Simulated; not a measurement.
# ThSeO (PbFCl type): the equilibrium volume, part 3 of 3

Aim: the volume at which the pressure of ThSeO (PbFCl type) vanishes.

DFT PBE, scalar-relativistic, plane waves, PAW.

**7. The same volume on a finer mesh, shape and atoms relaxed**

input.yaml

```yaml
crystal:
  lattice:
    - [4.0408437389, 0.0, 0.0]
    - [0.0, 4.0408437389, 0.0]
    - [0.0, 0.0, 7.0997366054]
  atoms:
    - { symbol: Th, position: [0.5, 0.0, 0.1874372032] }
    - { symbol: Th, position: [0.0, 0.5, 0.8125627968] }
    - { symbol: O, position: [0.0, 0.0, 0.0] }
    - { symbol: O, position: [0.5, 0.5, 0.0] }
    - { symbol: Se, position: [0.5, 0.0, 0.6364143098] }
    - { symbol: Se, position: [0.0, 0.5, 0.3635856902] }
basis:
  ecutwfc: 420
  ecutrho_ratio: 4
kpoints:
  mp_grid: { grid: [6, 6, 4] }
hamiltonian:
  xc: pbe
scf:
  occupations: { method: gaussian, width: 0.05 }
output:
  forces: true
  stress: true
  eigenvalues: true
relax:
  f_tol: 0.01
  max_steps: 40
  cell: { stress_tol: 0.1, fix: [volume] }
```

On the command line:

```bash
$ dft run input.yaml --threads 8 --pin off --max-ram 12288MiB --backend cpu --events-out ev --progress --plain --runs-dir out
```

What it wrote, cut to the lines that bear on the results:

```text
Warning: RAYON_NUM_THREADS=8 ignored (pool sized by the plan → 8); use --threads N
[...]
Pseudopotentials: kind: paw
Pseudopotential: Th, paw, valence charge 12, recommended cutoff 420 eV (normal), Th.paw
Pseudopotential: O, paw, valence charge 6, recommended cutoff 420 eV (normal), O.paw
Pseudopotential: Se, paw, valence charge 16, recommended cutoff 420 eV (normal), Se.paw
Functional definition: PBE
[...]
Crystal: 6 atoms, lattice volume = 115.927 Å³
[...]
  cell:  # Å, volume = 115.9275 Å³
    - [4.0408437389, 0.0, 0.0]
    - [0.0, 4.0408437389, 0.0]
    - [0.0, 0.0, 7.0997366054]
  atoms:
    - { symbol: Th, position: [0.5, 0.0, 0.1874372032] }
    - { symbol: Th, position: [0.0, 0.5, 0.8125627968] }
    - { symbol: O, position: [0.0, 0.0, 0.0] }
    - { symbol: O, position: [0.5, 0.5, 0.0] }
    - { symbol: Se, position: [0.5, 0.0, 0.6364143098000001] }
    - { symbol: Se, position: [0.0, 0.5, 0.36358569020000003] }
```

Run time: 3.6 s. Hardware: 8 threads of Arm Neoverse V1, shared host; peak memory 0.66 GiB.

Step by step:

```tsv
step	energy from step 1 (meV/atom)	largest force component (eV/Å)	pressure (GPa)	volume (Å³/atom)
1	0.0	0.002	-0.09	19.321
2	0.0	0.002	-0.09	19.321
```

Step 1 is the start. Step 2 repeats the geometry before it on a plane-wave basis chosen anew for the final cell, which leaves the energy as it was. The run keeps the 16 symmetry operations that it found, so it can't reach a distortion that breaks them.

Read off: volume 19.321 Å³/atom, pressure -0.09 GPa, mesh gap 0.79 eV.

**8. Stepping to 19.244 Å³/atom, shape and atoms relaxed**

Changes to input.yaml since step 7:

```diff
@@ -2,5 +2,5 @@
   lattice:
-    - [4.0408437389, 0.0, 0.0]
-    - [0.0, 4.0408437389, 0.0]
-    - [0.0, 0.0, 7.0997366054]
+    - [4.0354487475, 0.0, 0.0]
+    - [0.0, 4.0354487475, 0.0]
+    - [0.0, 0.0, 7.09025764]
   atoms:
```

On the command line:

```bash
$ dft run input.yaml --threads 8 --pin off --max-ram 12288MiB --backend cpu --events-out ev --progress --plain --runs-dir out
```

What it wrote, cut to the lines that bear on the results:

```text
Warning: RAYON_NUM_THREADS=8 ignored (pool sized by the plan → 8); use --threads N
[...]
[... 5 set-up lines as earlier in the session ...]
[...]
Crystal: 6 atoms, lattice volume = 115.464 Å³
[...]
    - [0.0, 0.0, 7.091654880863598]
  atoms:
    - { symbol: Th, position: [0.5, -8.352389719038111e-53, 0.18767129747572006] }
    - { symbol: Th, position: [-3.8838947020882374e-38, 0.5, 0.8123287025242799] }
    - { symbol: O, position: [7.767789404176458e-39, -3.9272747722381812e-90, -1.019429032093195e-20] }
    - { symbol: O, position: [0.5, 0.5, -1.0194290320932274e-20] }
    - { symbol: Se, position: [0.5, 1.1651684106264578e-38, 0.6361099069548048] }
    - { symbol: Se, position: [3.107115761670568e-38, 0.5, 0.3638900930451952] }
```

Wall time 7.1 s (8 threads of Arm Neoverse V1, shared host); peak memory 0.66 GiB.

Relaxation path:

```tsv
step	energy from step 1 (meV/atom)	largest force component (eV/Å)	pressure (GPa)	volume (Å³/atom)
1	0.0	0.034	0.45	19.244
2	0.0	0.074	0.31	19.244
3	0.0	0.004	0.40	19.244
4	0.0	0.004	0.40	19.244
```

Step 1 is the start. Step 2 was tried and not accepted. Step 4 repeats the geometry before it on a plane-wave basis chosen anew for the final cell, which leaves the energy as it was.

Result: volume 19.244 Å³/atom, pressure 0.40 GPa, gap on the mesh 0.78 eV.

**9. Next volume: 19.307 Å³/atom, shape and atoms relaxed**

input.yaml

```yaml
crystal:
  lattice:
    - [4.0394455386, 0.0, 0.0]
    - [0.0, 4.0394455386, 0.0]
    - [0.0, 0.0, 7.0993780169]
  atoms:
    - { symbol: Th, position: [0.5, 0.0, 0.1876712975] }
    - { symbol: Th, position: [0.0, 0.5, 0.8123287025] }
    - { symbol: O, position: [0.0, 0.0, 0.0] }
    - { symbol: O, position: [0.5, 0.5, 0.0] }
    - { symbol: Se, position: [0.5, 0.0, 0.636109907] }
    - { symbol: Se, position: [0.0, 0.5, 0.363890093] }
basis:
  ecutwfc: 420
  ecutrho_ratio: 4
kpoints:
  mp_grid: { grid: [6, 6, 4] }
hamiltonian:
  xc: pbe
scf:
  occupations: { method: gaussian, width: 0.05 }
output:
  forces: true
  stress: true
  eigenvalues: true
relax:
  f_tol: 0.01
  max_steps: 40
  cell: { stress_tol: 0.1, fix: [volume] }
```

On the command line:

```bash
$ dft run input.yaml --threads 8 --pin off --max-ram 12288MiB --backend cpu --events-out ev --progress --plain --runs-dir out
```

What it wrote, cut to the lines that bear on the results:

```text
Warning: RAYON_NUM_THREADS=8 ignored (pool sized by the plan → 8); use --threads N
[...]
[... 5 set-up lines as earlier in the session ...]
[...]
Crystal: 6 atoms, lattice volume = 115.841 Å³
[...]
    - [8.765086441855652e-35, -7.012069153484521e-35, 7.1026442739813955]
  atoms:
    - { symbol: Th, position: [0.5, -6.681911775230489e-52, 0.18746946975702913] }
    - { symbol: Th, position: [-8.939639391641894e-36, 0.5, 0.812530530242971] }
    - { symbol: O, position: [5.065795655263742e-35, -1.0295115178936058e-84, 2.712815037884415e-34] }
    - { symbol: O, position: [0.5, 0.5, -3.7979410530381818e-34] }
    - { symbol: Se, position: [0.5, -2.6727647100921956e-51, 0.6363965590250258] }
    - { symbol: Se, position: [-5.959759594427931e-36, 0.5, 0.36360344097497427] }
```

Wall time 7.5 s (8 threads of Arm Neoverse V1, shared host); peak memory 0.67 GiB.

The steps of the relaxation:

```tsv
step	energy from step 1 (meV/atom)	largest force component (eV/Å)	pressure (GPa)	volume (Å³/atom)
1	0.0	0.026	-0.04	19.307
2	0.0	0.053	0.09	19.307
3	0.0	0.003	0.01	19.307
4	0.0	0.003	0.01	19.307
```

Step 1 is the start. Step 2 was tried and not accepted. Step 4 repeats the geometry before it on a plane-wave basis chosen anew for the final cell, which leaves the energy as it was. The run keeps the 16 symmetry operations that it found, so it can't reach a distortion that breaks them.

Read off: volume 19.307 Å³/atom, pressure 0.01 GPa, mesh gap 0.79 eV.

**10. The way to zero pressure**

```tsv
step	level	mesh	relaxed	volume (Å³/atom)	pressure (GPa)
2	PBE	4×4×4	nothing	20.908	-10.22
3	PBE	4×4×4	shape, atoms	20.908	-5.88
4	PBE	4×4×4	shape, atoms	20.088	-3.93
5	PBE	4×4×4	shape, atoms	19.083	1.41
6	PBE	4×4×4	shape, atoms	19.321	-0.07
7	PBE	6×6×4	shape, atoms	19.321	-0.09
8	PBE	6×6×4	shape, atoms	19.244	0.40
9	PBE	6×6×4	shape, atoms	19.307	0.01
```

The cell before and after:

| cell as typed | before | after | change |
| --- | --- | --- | --- |
| a (Å) | 4.144 | 4.039 | -2.5 % |
| b (Å) | 4.144 | 4.039 | -2.5 % |
| c (Å) | 7.306 | 7.103 | -2.8 % |
| volume (Å³/atom) | 20.908 | 19.307 | -7.7 % |
| shortest distance (Å) | 2.560 | 2.419 | -5.5 % |
| space group | P4/nmm | P4/nmm | same |

**11. What came out**

The summary covers parts 1 to 3. Changes of volume or cell count from the first structure of part 1.

| quantity | value |
| --- | --- |
| volume | 19.307 Å³/atom |
| pressure | 0.01 GPa |
| conventional cell | a = 4.039 Å, b = 4.039 Å, c = 7.103 Å, α = 90.00°, β = 90.00°, γ = 90.00° |
| gap on the mesh | 0.79 eV |

Over the 8 runs shown the cell moved from 20.91 to 19.31 Å³/atom, a change of -7.7 %, where the pressure is zero within 0.01 GPa. Relaxing shape and atoms at fixed volume gained 103 meV/atom in step 3. Spin–orbit coupling is left out, though the cell holds Th; in elements this heavy it can shift levels and gaps by tenths of an eV.

The gaps are Kohn-Sham values of a semilocal functional, not quasiparticle or optical gaps. Such gaps usually fall short of the measured ones.
